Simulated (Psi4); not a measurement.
**CCSD/cc-pVTZ run of GaCl (SMILES [Cl][Ga])**

Aim: the vertical singlet–triplet gap of GaCl at CCSD/cc-pVTZ, from 2 runs. 

The results are computed with Psi4 1.11.

1 further run of the same task is left out (it didn't finish).

## (1) The structure to begin with

GaCl has 2 atoms, charge 0, and is taken as a singlet. SMILES: `[Cl][Ga]`. Geometry: relaxed at PBE0-D4/def2-TZVP.

Bond lengths: Cl1–Ga2 2.216 Å.

## (2) The energy at CCSD/cc-pVTZ

Contents of input.dat:

```
memory 1600 mb

molecule {
  0 1
  Cl
  Ga 1 2.21572
  symmetry c1
  no_reorient
  no_com
}

set {
  basis           cc-pVTZ
  reference       rhf
  puream          true
  e_convergence   1e-09
  d_convergence   1e-08
  scf_type        pk
  num_frozen_docc 14
}

E, wfn = energy("ccsd", return_wfn=True)
print_variables()
```

On the command line:

```bash
$ psi4 -n 1 input.dat output.dat
```

output.dat:

```text
[...]
  Running in c1 symmetry.
[...]
  Nuclear repulsion =  125.862649623187949
[...]
  Multiplicity = 1
[...]
  Nalpha       = 24
  Nbeta        = 24
[...]
    Number of basis functions: 77
[...]
   @RHF iter   1: -2381.92420646056553   -3.83202e+00   2.26209e-02 ADIIS/DIIS
[...]
   @RHF iter  11: -2382.87993872369498   -1.00044e-11   6.02736e-09 DIIS
[...]
    Orbital Energies [Eh]
    ---------------------
    Doubly Occupied:
       1A   -378.838766     2A   -104.797867     3A    -48.188474
       4A    -42.514420     5A    -42.514420     6A    -42.513444
       7A    -10.524261     8A     -7.990317     9A     -7.989656
      10A     -7.989656    11A     -6.417604    12A     -4.506923
      13A     -4.506923    14A     -4.503146    15A     -1.220364
      16A     -1.220153    17A     -1.220153    18A     -1.215673
      19A     -1.215673    20A     -1.045604    21A     -0.541211
      22A     -0.444263    23A     -0.444263    24A     -0.350954
[...]
  @RHF Final Energy: -2382.87993872369498
   => Energetics <=
    Nuclear Repulsion Energy =            125.8626496231879486
    One-Electron Energy =               -3572.0568006043208698
    Two-Electron Energy =                1063.3142122574379300
    Total Energy =                      -2382.8799387236949769
[...]
 Multipole Moments:
 ------------------------------------------------------------------------------------
     Multipole            Electronic (a.u.)      Nuclear  (a.u.)        Total (a.u.)
 ------------------------------------------------------------------------------------
 L = 1.  Multiply by 2.5417464519 to convert [e a0] to [Debye]
 Dipole X            :          0.0000000            0.0000000            0.0000000
 Dipole Y            :         -0.0000000            0.0000000           -0.0000000
 Dipole Z            :          4.4738909           -3.5344566            0.9394343
 Magnitude           :                                                    0.9394343
[...]
      * MP2 total energy                      = -2383.190572772788528
[...]
      * CCSD total energy                     = -2383.212878319893207
[...]
```

Run time: 33 s. Hardware: 1 thread of Intel Xeon Platinum 8488C (Sapphire Rapids), shared host; peak memory 1.1 GiB.

## (3) The triplet

Contents of calc.in:

```
memory 1600 mb

molecule molecule1 {
  0 3
  Cl     0.000000     0.000000    -0.023560
  Ga     0.000000     0.000000     2.192160
  symmetry c1
}

set basis cc-pVTZ
set reference uhf
set puream true
set e_convergence 1e-09
set d_convergence 1e-08
set scf_type pk
set num_frozen_docc 14
set maxiter 100

energy("ccsd")
print_variables()
```

On the command line:

```bash
$ psi4 -i calc.in -o calc.out -n 1
```

calc.out:

```text
[...]
  Running in c1 symmetry.
[...]
  Nuclear repulsion =  125.862649623187977
[...]
  Multiplicity = 3
[...]
  Nalpha       = 25
  Nbeta        = 23
[...]
    Number of basis functions: 77
[...]
   @UHF iter   1: -2381.44951936985399   -3.35733e+00   2.41776e-02 DIIS/ADIIS
[...]
   @UHF iter  15: -2382.78278797402709   -3.63798e-12   4.82793e-09 DIIS
[...]
   @S^2 Observed:                2.007449610E+00
[...]
    Orbital Energies [Eh]
    ---------------------
    Alpha Occupied:
       1A   -378.871017     2A   -104.824127     3A    -48.219273
       4A    -42.546110     5A    -42.545956     6A    -42.544735
       7A    -10.548762     8A     -8.018733     9A     -8.014127
      10A     -8.013132    11A     -6.452776    12A     -4.543776
      13A     -4.542063    14A     -4.539704    15A     -1.258645
      16A     -1.254607    17A     -1.252265    18A     -1.249365
      19A     -1.247686    20A     -1.071630    21A     -0.590309
      22A     -0.470934    23A     -0.460692    24A     -0.437148
      25A     -0.249101
    Alpha Virtual:
[...]
  @UHF Final Energy: -2382.78278797402709
   => Energetics <=
    Nuclear Repulsion Energy =            125.8626496231879770
    One-Electron Energy =               -3570.6563003901383127
    Two-Electron Energy =                1062.0108627929232625
    Total Energy =                      -2382.7827879740270873
  UHF NO Occupations:
  HONO-2 :   23  A 1.9975070
  HONO-1 :   24  A 1.0000000
[...]
 Multipole Moments:
 ------------------------------------------------------------------------------------
     Multipole            Electronic (a.u.)      Nuclear  (a.u.)        Total (a.u.)
 ------------------------------------------------------------------------------------
 L = 1.  Multiply by 2.5417464519 to convert [e a0] to [Debye]
 Dipole X            :         -0.0000000            0.0000000           -0.0000000
 Dipole Y            :         -0.0000000            0.0000000           -0.0000000
 Dipole Z            :          4.5098073           -3.5344566            0.9753507
 Magnitude           :                                                    0.9753507
[...]
      * MP2 total energy                      = -2383.068706056092651
[...]
      * CCSD total energy                     = -2383.088347477840671
[...]
```

Wall time 42 s (1 thread of Intel Xeon Platinum 8488C (Sapphire Rapids), shared host); peak memory 1.1 GiB.

## (4) Results

Level: CCSD/cc-pVTZ, 14 core orbitals frozen.

| quantity | value |
| --- | --- |
| singlet: total energy | -2383.21288 Eh |
| singlet: HOMO energy (Hartree–Fock orbitals) | -9.55 eV |
| singlet: LUMO energy (Hartree–Fock orbitals) | 0.88 eV |
| singlet: HOMO–LUMO gap (Hartree–Fock orbitals) | 10.43 eV |
| singlet: correlation energy (14 core orbitals frozen) | -332.9 mEh |
| singlet: T1 diagnostic | 0.012 |
| triplet: total energy | -2383.08835 Eh |
| triplet: HOMO energy (Hartree–Fock orbitals) (highest over α and β) | -6.78 eV |
| triplet: LUMO energy (Hartree–Fock orbitals) (lowest over α and β) | -1.31 eV |
| triplet: correlation energy (14 core orbitals frozen) | -305.6 mEh |
| triplet: ⟨S²⟩ of the reference determinant | 2.007 |
| triplet: T1 diagnostic | 0.022 |
| vertical energy of the triplet above the singlet | 3.389 eV |

**Reading.** At this shape the triplet lies 3.39 eV (327 kJ/mol) above the singlet.
